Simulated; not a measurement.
# Nb2Sn2S: from a guess to a relaxed structure, part 2 of 2

Where does this trial cell of Nb2Sn2S go when cell and atoms are let free?

DFT PBE, scalar-relativistic, plane waves, PAW. The steps go on from the part before.

## 4. Final relaxation

The end of the coarse run is made exact in the group found at a tolerance of 0.06 Å and reduced to its primitive cell.

Input file input.yaml:

```yaml
crystal:
  lattice:
    - [4.5215631831, 0.0, 0.0]
    - [-2.2607815915, 3.9157885814, 0.0]
    - [0.0, 0.0, 8.4526527738]
  atoms:
    - { symbol: Nb, position: [0.3333333333, 0.6666666667, 0.0] }
    - { symbol: Nb, position: [0.6666666667, 0.3333333333, 0.0] }
    - { symbol: Sn, position: [0.0, 0.0, 0.3033613063] }
    - { symbol: Sn, position: [0.0, 0.0, 0.6966386937] }
    - { symbol: S, position: [0.0, 0.0, 0.0] }
basis:
  ecutwfc: 420
kpoints:
  mp_grid: { grid: [12, 12, 6] }
hamiltonian:
  xc: pbe
scf:
  occupations: { method: gaussian, width: 0.1 }
output:
  forces: true
  stress: true
  eigenvalues: true
relax:
  adjacent_minimum: "off"
  f_tol: 0.01
  max_steps: 80
  cell: { stress_tol: 0.05 }
```

The run is started by

```
dft run input.yaml --threads 1 --pin off --max-ram 2560MiB --backend cpu --events-out ev --progress --plain --runs-dir out
```

Standard output:

```text
Warning: RAYON_NUM_THREADS=1 ignored (pool sized by the plan → 1); use --threads N
Engine: dft, aarch64-unknown-linux-gnu
Pseudopotentials: kind: paw
Pseudopotential: Nb, paw, valence charge 13, recommended cutoff 420 eV (normal), Nb.paw
Pseudopotential: Sn, paw, valence charge 14, recommended cutoff 420 eV (normal), Sn.paw
Pseudopotential: S, paw, valence charge 6, recommended cutoff 420 eV (normal), S.paw
Functional definition: PBE
  parameter kappa = 0.804
  parameter beta = 0.06672455060314922
  exchange = pbe_x(kappa = kappa, mu = beta*pi^2/3)
  correlation = pbe_c(beta = beta)
Crystal: 5 atoms, lattice volume = 149.658 Å³
Basis set: ecut = 420 eV, 2927 PW (Γ), exchange–correlation on 64×64×120 points (8 copies of the dense FFT grid, shifted against one another)
Bands: 36, of which v1, the nominal top of the filled ones, is band 30 counted from 1 (29 counted from 0)
Symmetry: 24 space group operations
Space group: P6/mmm (ITA 191), of the structure as read, at distance tolerance 5.3e-5 Å
k-points: 76 of 864
Non-local potential: Nb, projectors of the file, l = 0: 3, l = 1: 2, l = 2: 2, l = 3: 1
Non-local potential: Sn, projectors of the file, l = 0: 2, l = 1: 2, l = 2: 2, l = 3: 2
Non-local potential: S, projectors of the file, l = 0: 2, l = 1: 2, l = 2: 2
PAW form: soft (Blöchl's): semilocal exchange-correlation on the pseudo side does not see the compensation charge
PAW one-centre angular grid: Nb, 590 points (default); XC on 64 Gauss nodes
PAW one-centre angular grid: Sn, 590 points (default); XC on 64 Gauss nodes
PAW one-centre angular grid: S, 110 points (default); XC on 64 Gauss nodes
Initial density: superposition of atomic densities (neutral atoms: chi_scale 0, normalization atom), corrected by the library's trained network
Initial wavefunctions: pseudopotential atomic-orbital guess
Functional: x = pbe(κ = 0.804, μ = 0.2195149727645171), c = pbe(β = 0.06672455060314922)
SCF iter   1: F=—  HF=-22051.798295 eV  |F-HF|=—  |Δ(HF+E_count)|=         —  Δρ=1.49e-2  dr2=9.12e-1  ethr=1.77e-3  ⟨swp⟩=6.1  Hψ=10735  notcnv=0
preconditioner: auto → LDOS  [metal: Δε(μ)=0.015 eV  Ē_g=5.830 eV  σ=0.100 eV  W_gap=0.09  n_scr=36 (ndim 8)  ℏωp=14.9 eV  f_vac=0.093  D(μ)=5.58/eV (n_scr^D=36)  β→1.0]
SCF iter   2: F=—  HF=-22051.722708 eV  |F-HF|=—  |Δ(HF+E_count)|=   7.56e-2  Δρ=7.27e-3  dr2=7.83e-2  ethr=1.52e-3  ⟨swp⟩=2.0  Hψ=3743  notcnv=0  defer=59
SCF iter   3: F=—  HF=-22051.707785 eV  |F-HF|=—  |Δ(HF+E_count)|=   1.49e-2  Δρ=1.14e-3  dr2=2.07e-3  ethr=1.31e-4  ⟨swp⟩=2.0  Hψ=5155  notcnv=0  defer=63
SCF iter   4: F=—  HF=-22051.707738 eV  |F-HF|=—  |Δ(HF+E_count)|=   4.69e-5  Δρ=4.15e-4  dr2=1.98e-4  ethr=3.45e-6  ⟨swp⟩=2.2  Hψ=4862  notcnv=0  defer=63
SCF iter   5: F=—  HF=-22051.707839 eV  |F-HF|=—  |Δ(HF+E_count)|=   1.01e-4  Δρ=1.53e-4  dr2=3.10e-5  ethr=3.30e-7  ⟨swp⟩=2.0  Hψ=4328  notcnv=0  defer=63
SCF iter   6: F=—  HF=-22051.707864 eV  |F-HF|=—  |Δ(HF+E_count)|=   2.48e-5  Δρ=4.77e-5  dr2=4.35e-6  ethr=5.17e-8  ⟨swp⟩=2.0  Hψ=4361  notcnv=0  defer=56
SCF iter   7: F=—  HF=-22051.707863 eV  |F-HF|=—  |Δ(HF+E_count)|=   1.99e-7  Δρ=1.25e-5  dr2=1.72e-7  ethr=7.25e-9  ⟨swp⟩=2.0  Hψ=4285  notcnv=0  defer=56
SCF iter   8: F=-22051.707864 eV  HF=-22051.707864 eV  |F-HF|=7.39e-10  |Δ(HF+E_count)|=   1.90e-7  Δρ=1.98e-6  dr2=8.24e-9  ethr=1.67e-10  ⟨swp⟩=9.0  Hψ=10963  notcnv=0
SCF 1 converged in 8 iterations: F = -22051.707864 eV  dr2 = 8.24e-9
relax step   1: F+E_penalty+E_count = -22051.70786357 eV  Δ(F+E_penalty+E_count) = +0.000e0 eV  max|allowed force component| = 6.422e-2 eV/Å  Δτ_max = 0.0000 Å  P = -0.039 GPa  Ω = 149.658 Å³  (8 SCF iters, dr2 threshold 1.00e-7 eV, accepted)
Crystal: 5 atoms, lattice volume = 150.608 Å³
Basis set: ecut = 420 eV, 2975 PW (Γ), exchange–correlation on 64×64×120 points (8 copies of the dense FFT grid, shifted against one another)
Initial density: handed on by an earlier stage of this run
Initial wavefunctions: those handed on with the density
iter 1 solved again at ethr=3.34e-6 eV; its pass at ethr=3.10e-3 eV (dr2=2.01e-3 eV) is discarded
SCF iter   1: F=—  HF=-22051.711192 eV  |F-HF|=—  |Δ(HF+E_count)|=         —  Δρ=7.96e-4  dr2=1.65e-3  ethr=3.34e-6  ⟨swp⟩=2.1  Hψ=16161  notcnv=0
preconditioner: auto → LDOS  [metal: Δε(μ)=0.014 eV  Ē_g=5.822 eV  σ=0.100 eV  W_gap=0.08  n_scr=36 (ndim 8)  ℏωp=14.8 eV  f_vac=0.102  D(μ)=5.34/eV (n_scr^D=36)  β→1.0]
SCF iter   2: F=—  HF=-22051.711238 eV  |F-HF|=—  |Δ(HF+E_count)|=   4.60e-5  Δρ=5.07e-4  dr2=9.56e-4  ethr=2.75e-6  ⟨swp⟩=2.0  Hψ=4381  notcnv=0
SCF iter   3: F=—  HF=-22051.711075 eV  |F-HF|=—  |Δ(HF+E_count)|=   1.63e-4  Δρ=1.29e-4  dr2=3.20e-5  ethr=1.59e-6  ⟨swp⟩=2.0  Hψ=4326  notcnv=0
SCF iter   4: F=—  HF=-22051.711104 eV  |F-HF|=—  |Δ(HF+E_count)|=   2.88e-5  Δρ=4.46e-5  dr2=2.98e-6  ethr=5.33e-8  ⟨swp⟩=2.0  Hψ=4383  notcnv=0
SCF iter   5: F=-22051.711104 eV  HF=-22051.711105 eV  |F-HF|=1.33e-7  |Δ(HF+E_count)|=   5.35e-7  Δρ=1.13e-5  dr2=4.40e-7  ethr=8.33e-10  ⟨swp⟩=7.0  Hψ=12030  notcnv=0
SCF 2 converged in 5 iterations: F = -22051.711104 eV  dr2 = 4.40e-7
relax step   2: F+E_penalty+E_count = -22051.71110444 eV  Δ(F+E_penalty+E_count) = -3.241e-3 eV  max|allowed force component| = 7.315e-2 eV/Å  Δτ_max = 0.0220 Å  P = +0.091 GPa  Ω = 150.608 Å³  energy of the carried Pulay correction = -1.263e-4 eV  (5 SCF iters, dr2 threshold 5.00e-7 eV, accepted)
Crystal: 5 atoms, lattice volume = 150.116 Å³
iter 1 solved again at ethr=9.41e-6 eV; its pass at ethr=3.10e-3 eV (dr2=5.65e-3 eV) is discarded
SCF iter   1: F=—  HF=-22051.706798 eV  |F-HF|=—  |Δ(HF+E_count)|=         —  Δρ=1.82e-3  dr2=5.90e-3  ethr=9.41e-6  ⟨swp⟩=2.2  Hψ=13038  notcnv=0
preconditioner: auto → LDOS  [metal: Δε(μ)=0.002 eV  Ē_g=5.772 eV  σ=0.100 eV  W_gap=0.01  n_scr=36 (ndim 8)  ℏωp=14.8 eV  f_vac=0.091  D(μ)=5.07/eV (n_scr^D=36)  β→1.0]
SCF iter   2: F=—  HF=-22051.706486 eV  |F-HF|=—  |Δ(HF+E_count)|=   3.12e-4  Δρ=8.24e-4  dr2=2.95e-3  ethr=9.41e-6  ⟨swp⟩=2.0  Hψ=4332  notcnv=0
SCF iter   3: F=—  HF=-22051.706067 eV  |F-HF|=—  |Δ(HF+E_count)|=   4.20e-4  Δρ=3.23e-4  dr2=2.04e-4  ethr=4.92e-6  ⟨swp⟩=2.0  Hψ=4349  notcnv=0
SCF iter   4: F=—  HF=-22051.706039 eV  |F-HF|=—  |Δ(HF+E_count)|=   2.73e-5  Δρ=6.90e-5  dr2=8.30e-6  ethr=3.40e-7  ⟨swp⟩=2.0  Hψ=4249  notcnv=0
SCF iter   5: F=—  HF=-22051.706039 eV  |F-HF|=—  |Δ(HF+E_count)|=   1.26e-7  Δρ=1.99e-5  dr2=8.28e-7  ethr=1.38e-8  ⟨swp⟩=2.1  Hψ=4381  notcnv=0
SCF iter   6: F=-22051.706040 eV  HF=-22051.706040 eV  |F-HF|=3.56e-8  |Δ(HF+E_count)|=   3.54e-7  Δρ=5.78e-6  dr2=8.26e-8  ethr=5.57e-10  ⟨swp⟩=7.0  Hψ=11460  notcnv=0
SCF 3 converged in 6 iterations: F = -22051.706040 eV  dr2 = 8.26e-8
relax step   3: F+E_penalty+E_count = -22051.70603977 eV  Δ(F+E_penalty+E_count) = +5.065e-3 eV  max|allowed force component| = 1.792e-1 eV/Å  Δτ_max = 0.0549 Å  P = -0.322 GPa  Ω = 150.116 Å³  energy of the carried Pulay correction = -6.091e-5 eV  (6 SCF iters, dr2 threshold 3.34e-7 eV, rejected (line search))
Crystal: 5 atoms, lattice volume = 150.213 Å³
iter 1 solved again at ethr=6.68e-6 eV; its pass at ethr=3.10e-3 eV (dr2=4.01e-3 eV) is discarded
SCF iter   1: F=—  HF=-22051.712941 eV  |F-HF|=—  |Δ(HF+E_count)|=         —  Δρ=1.31e-3  dr2=3.84e-3  ethr=6.68e-6  ⟨swp⟩=2.4  Hψ=12551  notcnv=0
preconditioner: auto → LDOS  [metal: Δε(μ)=0.006 eV  Ē_g=5.809 eV  σ=0.100 eV  W_gap=0.04  n_scr=36 (ndim 8)  ℏωp=14.8 eV  f_vac=0.095  D(μ)=5.35/eV (n_scr^D=36)  β→1.0]
SCF iter   2: F=—  HF=-22051.712708 eV  |F-HF|=—  |Δ(HF+E_count)|=   2.33e-4  Δρ=5.52e-4  dr2=1.43e-3  ethr=6.39e-6  ⟨swp⟩=2.0  Hψ=4242  notcnv=0
SCF iter   3: F=—  HF=-22051.712523 eV  |F-HF|=—  |Δ(HF+E_count)|=   1.85e-4  Δρ=2.78e-4  dr2=1.46e-4  ethr=2.38e-6  ⟨swp⟩=2.0  Hψ=4355  notcnv=0
SCF iter   4: F=—  HF=-22051.712479 eV  |F-HF|=—  |Δ(HF+E_count)|=   4.47e-5  Δρ=8.20e-5  dr2=1.21e-5  ethr=2.44e-7  ⟨swp⟩=2.0  Hψ=4144  notcnv=0
SCF iter   5: F=—  HF=-22051.712504 eV  |F-HF|=—  |Δ(HF+E_count)|=   2.53e-5  Δρ=2.52e-5  dr2=1.12e-6  ethr=2.02e-8  ⟨swp⟩=2.0  Hψ=4101  notcnv=0
SCF iter   6: F=—  HF=-22051.712504 eV  |F-HF|=—  |Δ(HF+E_count)|=   2.68e-7  Δρ=5.79e-6  dr2=6.55e-8  ethr=1.87e-9  ⟨swp⟩=2.0  Hψ=4338  notcnv=0
SCF iter   7: F=—  HF=-22051.712504 eV  |F-HF|=—  |Δ(HF+E_count)|=   8.76e-9  Δρ=1.06e-6  dr2=3.20e-9  ethr=1.09e-10  ⟨swp⟩=2.0  Hψ=4389  notcnv=0
SCF iter   8: F=—  HF=-22051.712504 eV  |F-HF|=—  |Δ(HF+E_count)|=  9.50e-10  Δρ=5.42e-7  dr2=5.09e-10  ethr=5.33e-12  ⟨swp⟩=2.0  Hψ=4400  notcnv=0
SCF iter   9: F=-22051.712504 eV  HF=-22051.712504 eV  |F-HF|=3.64e-12  |Δ(HF+E_count)|=  6.55e-11  Δρ=9.50e-8  dr2=1.35e-11  ethr=1.00e-12  ⟨swp⟩=4.1  Hψ=11153  notcnv=0
SCF 4 converged in 9 iterations: F = -22051.712504 eV  dr2 = 1.35e-11
relax step   4: F+E_penalty+E_count = -22051.71250384 eV  Δ(F+E_penalty+E_count) = -1.399e-3 eV  max|allowed force component| = 6.846e-3 eV/Å  Δτ_max = 0.0185 Å  P = -0.018 GPa  Ω = 150.213 Å³  energy of the carried Pulay correction = -7.385e-5 eV  (9 SCF iters, accepted)
Initial wavefunctions: pseudopotential atomic-orbital guess (no wavefunctions were taken with the density)
iter 1 solved again at ethr=1.59e-7 eV; its pass at ethr=3.10e-3 eV (dr2=9.55e-5 eV) is discarded
SCF iter   1: F=—  HF=-22051.712584 eV  |F-HF|=—  |Δ(HF+E_count)|=         —  Δρ=1.51e-5  dr2=3.29e-8  ethr=1.59e-7  ⟨swp⟩=4.0  Hψ=19327  notcnv=0
eigensolver tolerance schedule: the retry pair's looser diagonalisation over-reported the residual by 2907.20 of it (diagonalisation noise at 0.18 of the residual, at the tolerance the schedule requests for it); recorded, not acted on — ethr = c·dr2/N_el stays at c = 1.0e-1
preconditioner: auto → LDOS  [metal: Δε(μ)=0.003 eV  Ē_g=5.811 eV  σ=0.100 eV  W_gap=0.02  n_scr=36 (ndim 8)  ℏωp=14.8 eV  f_vac=0.097  D(μ)=5.33/eV (n_scr^D=36)  β→1.0]
SCF iter   2: F=—  HF=-22051.712615 eV  |F-HF|=—  |Δ(HF+E_count)|=   3.11e-5  Δρ=2.46e-6  dr2=6.42e-9  ethr=5.48e-11  ⟨swp⟩=3.1  Hψ=5764  notcnv=0
SCF iter   3: F=—  HF=-22051.712615 eV  |F-HF|=—  |Δ(HF+E_count)|=   3.10e-9  Δρ=7.15e-7  dr2=8.11e-10  ethr=1.07e-11  ⟨swp⟩=2.1  Hψ=4925  notcnv=0
SCF iter   4: F=-22051.712615 eV  HF=-22051.712615 eV  |F-HF|=3.64e-12  |Δ(HF+E_count)|=  8.00e-10  Δρ=1.52e-7  dr2=3.97e-11  ethr=1.00e-12  ⟨swp⟩=5.2  Hψ=13345  notcnv=0
SCF 5 converged in 4 iterations: F = -22051.712615 eV  dr2 = 3.97e-11
relax step   5: F+E_penalty+E_count = -22051.71261475 eV  Δ(F+E_penalty+E_count) = -1.109e-4 eV  max|allowed force component| = 6.764e-3 eV/Å  Δτ_max = 0.0000 Å  P = -0.018 GPa  Ω = 150.213 Å³  stress off target by 3.00e-2 GPa  SCF on the basis re-selected at this cell (its energy is not comparable with the rows above)  (4 SCF iters)
basis re-selected at this cell: Δ(F+E_penalty+E_count) = -1.109e-4 eV, ΔP = -0.000 GPa vs the last step (what re-selecting the basis moved, of the pressure what is left beyond the Pulay correction that the steps carried, after the strain that the cell walked since its last selection, with what the two solves' SCF thresholds leave and, on support functions, any second-order correction that the steps lacked; it is no measure of the basis error at this ecutwfc). This SCF's stress stands 3.00e-2 GPa from its target on what of the cell is left free (relax.cell.stress_tol is 5.00e-2 GPa) and its largest allowed force component is 6.76e-3 eV/Å (relax.f_tol is 1.00e-2 eV/Å): within both
SCF converged after 4 iterations
Free energy (F): -22051.712615 eV
Harris-Foulkes:  -22051.712615 eV  (|F-HF|=3.64e-12)
Internal energy: -22051.685940 eV  (E = F + TS)
E sigma→0 (E₀):  -22051.699277 eV
Entropy (-TS):   -0.026675 eV (-5.335 meV/atom)
Fermi energy:    8.448347 eV
--- Per-component energies (eV) ---
  E_band       = -626.258038
  E_kinetic    = 1270.885276
  E_local      = -6161.613306  (includes V_loc(G=0)·N_el)
  E_nonlocal   = 206.887958
  E_hartree    = 2842.327002
  E_xc         = -1211.338774
  E_vxc        = -702.394675  (∫ρ·V_xc dr)
  E_paw        = -15016.695459  (= ΣΔE_a)
  E_vpaw       = -924.677632  (= ΣTr[D̂ρ^β])
  E_aug_tail   = 0.000016  (compensation charges beyond the density's cutoff)
  E_ewald      = -3982.138653
  E_smearing   = -0.026675  (= −TS)
  E_closure    = -0.000000  (closes the sum)
  Σ components = -22051.712615   (vs F -22051.712615, Δ=0.00e0)
--- Forces (eV/Å), atoms counted from 1 ---
  atom   1  Nb     0.00000000     0.00000000     0.00000000
  atom   2  Nb    -0.00000000    -0.00000000    -0.00000000
  atom   3  Sn    -0.00000000     0.00000000     0.00676385
  atom   4  Sn    -0.00000000    -0.00000000    -0.00676385
  atom   5  S      0.00000000     0.00000000     0.00000000
  max |Σ_I F_I| component: 3.47e-18 eV/Å
--- Stress (GPa, compression-positive) ---
       -0.029961      -0.000000      -0.000000
       -0.000000      -0.029961       0.000000
       -0.000000       0.000000       0.005071
  P = ⅓ Tr σ = -0.0183 GPa (-0.183 kbar)
--- Band table (eV; the first three rows and the last of 76) ---
  k-point 0: bands = ["-46.4611", "-46.0233", "-23.0594", "-23.0594", "-22.6625", "-22.2850", "-21.7864", "-21.7864", "-13.4068", "-13.3194", "-13.3189", "-13.3189", "-13.2965", "-13.2965", "-13.2902", "-13.2902", "-13.2881", "-13.2881", "-6.8524", "0.0853", "0.8633", "2.1769", "2.1769", "5.1812", "6.3938", "7.3296", "7.3296", "8.3703", "8.7328", "8.7328", "8.7421", "8.7421", "10.2343", "10.2357", "10.2357", "10.4646"]
  k-point 1: bands = ["-46.4611", "-46.0233", "-23.0594", "-23.0594", "-22.6625", "-22.2850", "-21.7864", "-21.7864", "-13.4034", "-13.3229", "-13.3188", "-13.3188", "-13.2966", "-13.2966", "-13.2903", "-13.2903", "-13.2881", "-13.2881", "-6.8523", "-0.0390", "1.1052", "2.1773", "2.1773", "4.6181", "6.9580", "7.3294", "7.3294", "8.3826", "8.6911", "8.6911", "8.7329", "8.7329", "10.1958", "10.3817", "10.3817", "10.4662"]
  k-point 2: bands = ["-46.4611", "-46.0233", "-23.0594", "-23.0594", "-22.6625", "-22.2850", "-21.7864", "-21.7864", "-13.3954", "-13.3311", "-13.3186", "-13.3186", "-13.2968", "-13.2968", "-13.2903", "-13.2903", "-13.2880", "-13.2880", "-6.8520", "-0.2003", "1.5761", "2.1782", "2.1782", "3.8247", "7.3290", "7.3290", "7.6941", "8.4455", "8.6035", "8.6035", "8.7330", "8.7330", "10.0379", "10.4696", "10.7369", "10.7369"]
  k-point 75: bands = ["-46.2457", "-46.2457", "-23.2844", "-22.4750", "-22.4750", "-22.4303", "-22.4303", "-21.5482", "-13.3876", "-13.3310", "-13.3202", "-13.3202", "-13.2985", "-13.2985", "-13.2867", "-13.2867", "-13.2846", "-13.2846", "-6.4584", "0.0692", "2.6276", "2.6276", "2.8937", "3.6532", "6.2067", "6.2067", "6.7780", "6.7780", "6.8335", "7.2901", "7.2901", "8.0980", "9.1021", "9.1021", "11.1638", "11.1638"]
--- Relaxed structure (4 steps of the walk, 3 accepted, 1 SCFs on fresh bases) ---
  F+E_penalty+E_count = -22051.71261475 eV   max|allowed force component| = 6.764e-3 eV/Å   (the final SCF, on the basis selected at the relaxed cell)
  cell:  # Å, volume = 150.2130 Å³
    - [4.508175996243809, -2.8782114363575695e-11, 0.0]
    - [-2.254087998096978, 3.904194937492749, 0.0]
    - [0.0, 0.0, 8.534440689135947]
  atoms:
    - { symbol: Nb, position: [0.3333333333333333, 0.6666666666666667, 0.0] }
    - { symbol: Nb, position: [0.6666666666666667, 0.3333333333333333, 0.0] }
    - { symbol: Sn, position: [2.7020016951227345e-35, -3.1149319023503837e-35, 0.3029368967624918] }
    - { symbol: Sn, position: [1.8822732614006938e-35, -4.7543887698125944e-35, 0.6970631032375082] }
    - { symbol: S, position: [1.1909146723975958e-34, 1.2459848095557057e-34, 0.0] }
```

Run time: 1.9 min. Hardware: 1 thread of Arm Neoverse V2, shared host; peak memory 0.61 GiB.

Relaxation path:

```
step  E - E(step 1) (eV/cell)  largest force component (eV/Å)  pressure (GPa)  volume (Å³)
   1                   0.0000                          0.0642           -0.04       149.66
   2                  -0.0032                          0.0732            0.09       150.61
   3                   0.0018                          0.1792           -0.32       150.12
   4                  -0.0046                          0.0068           -0.02       150.21
   5                  -0.0048                          0.0068           -0.02       150.21
```

Step 1 is the start. Step 5 repeats the geometry before it on a plane-wave basis chosen anew for that cell, so its energy need not be comparable with the rows above. Step 3 was tried and not accepted.

|  | before | after | change |
| --- | --- | --- | --- |
| a (Å) | 4.522 | 4.508 | -0.3 % |
| b (Å) | 4.522 | 4.508 | -0.3 % |
| c (Å) | 8.453 | 8.534 | +1.0 % |
| volume (Å³/atom) | 29.93 | 30.04 | +0.4 % |
| shortest distance (Å) | 2.564 | 2.585 | +0.8 % |
| space group (0.01 Å) | P6/mmm | P6/mmm | same |

Forces and stress were held to the start's 24 operations: a distortion of lower symmetry was not tested.

## 5. Changed: lower_state_search standard

Changes to input.yaml since step 4:

```diff
@@ -19,6 +19,7 @@
   occupations: { method: gaussian, width: 0.1 }
+  lower_state_search: standard
 output:
   forces: true
+  eigenvalues: true
   stress: true
-  eigenvalues: true
 relax:
```

The run is started by

```
dft run input.yaml --threads 1 --pin off --max-ram 2560MiB --backend cpu --events-out ev --progress --plain --runs-dir out
```

Standard output, shortened:

```text
Warning: RAYON_NUM_THREADS=1 ignored (pool sized by the plan → 1); use --threads N
[...]
[... 5 set-up lines as earlier in the session ...]
[...]
Crystal: 5 atoms, lattice volume = 149.658 Å³
Basis set: ecut = 420 eV, 2927 PW (Γ), exchange–correlation on 64×64×120 points (8 copies of the dense FFT grid, shifted against one another)
Bands: 36, of which v1, the nominal top of the filled ones, is band 30 counted from 1 (29 counted from 0)
[... 2 set-up lines as earlier in the session ...]
k-points: 76 of 864
[...]
       -0.029961      -0.000000      -0.000000
       -0.000000      -0.029961       0.000000
       -0.000000       0.000000       0.005071
  P = ⅓ Tr σ = -0.0183 GPa (-0.183 kbar)
--- Band table (eV; the first three rows and the last of 76) ---
[...]
--- Relaxed structure (4 steps of the walk, 3 accepted, 1 SCFs on fresh bases) ---
  F+E_penalty+E_count = -22051.71261475 eV   max|allowed force component| = 6.764e-3 eV/Å   (the final SCF, on the basis selected at the relaxed cell)
  cell:  # Å, volume = 150.2130 Å³
    - [4.508175996243809, -2.8782114363575695e-11, 0.0]
    - [-2.254087998096978, 3.904194937492749, 0.0]
    - [0.0, 0.0, 8.534440689135947]
  atoms:
    - { symbol: Nb, position: [0.3333333333333333, 0.6666666666666667, 0.0] }
    - { symbol: Nb, position: [0.6666666666666667, 0.3333333333333333, 0.0] }
    - { symbol: Sn, position: [2.7020016951227345e-35, -3.1149319023503837e-35, 0.3029368967624918] }
    - { symbol: Sn, position: [1.8822732614006938e-35, -4.7543887698125944e-35, 0.6970631032375082] }
    - { symbol: S, position: [1.1909146723975958e-34, 1.2459848095557057e-34, 0.0] }
```

Run time: 1.8 min. Hardware: 1 thread of Arm Neoverse V2, shared host; peak memory 0.61 GiB.

```csv
run,ending,energy change,pressure (GPa),gap (eV),force (eV/Å),cycles,time
step 4,converged,0,0.0,0.00,0.01,-,1.9 min
variant,converged,0.0 meV/atom,0.0,0.00,0.01,-,1.8 min
```

The changed input (search for lower states) leaves the energy the same to the digits printed.

## 6. Results

This closing draws on all 2 parts. Changes of volume or cell count from the first structure of part 1.

```
                              quantity                                                                       value
symmetry at the end (tolerance 0.05 Å)                                                space group P6/mmm (No. 191)
                     conventional cell  a = 4.508 Å, b = 4.508 Å, c = 8.534 Å, α = 90.00°, β = 90.00°, γ = 120.00°
                                volume                                                               30.04 Å³/atom
     energy over the elements, grey Sn                                                               +0.67 eV/atom
                       gap on the mesh                                                                none (metal)
```

The space group P6/mmm (No. 191) is kept, and the volume per atom grows by 19.6 % from the first guess. With a positive formation energy it can't be a ground state. No finished test with a distortion of lower symmetry is shown, so the end may be a saddle point. Other magnetic orders were not searched.
